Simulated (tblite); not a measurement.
# C4H8N2Si2: the cost of one run

The runs use tblite 0.8.0 and PySCF 2.14.0, with density-fitted response routines of our own; the level of theory stands in each step. All values are computed, except where a source is named. Atoms are numbered from 0 throughout.

**1. Starting geometry**

16 atoms, charge 0, multiplicity 1; geometry from: force field or distance geometry start.

Bonds of the start (Å): C0–C1 1.30, C1–C2 1.49, C2–Si3 1.87, Si3–N4 1.82, N4–Si5 1.81, Si5–C6 1.80, C6–N7 1.16, Si5–C2 1.87, C0–H8 1.10, C0–H9 1.10, C1–H10 1.11, C2–H11 1.10, Si3–H12 1.47, Si3–H13 1.46, N4–H14 1.02, Si5–H15 1.44.

**2. Relaxing the molecule with GFN2-xTB**

The job: settings as JSON, then the geometry in Å.

```
{"job": {"kind": "relax", "xc": "GFN2-xTB", "basis": "xTB"}, "charge": 0, "multiplicity": 1}
C     -1.696100     1.818900    -0.680100
C     -1.093100     0.858300    -0.050700
C     -0.354200    -0.261800    -0.694000
Si    -0.454200    -1.779700     0.387100
N      0.757200    -0.918800     1.430100
Si     1.434800    -0.345600    -0.149400
C      2.227600     1.262000     0.049500
N      2.735700     2.295400     0.203800
H     -2.209500     2.598200    -0.089900
H     -1.746100     1.898700    -1.773000
H     -1.122800     0.880600     1.056900
H     -0.533500    -0.425800    -1.762000
H     -1.755900    -2.008200     1.028700
H      0.206100    -2.935400    -0.213900
H      1.363800    -1.528400     1.976500
H      2.232600    -1.399300    -0.731100
```

Launch:

```
$ OMP_NUM_THREADS=1 python probes_run.py task.json out
```

This one command runs all jobs of the session in turn.

Q: Estimate the wall time and peak memory of this first job on 1 thread of Arm Neoverse N1, shared host.

About 1.5 s, with a peak of 0.18 GiB.
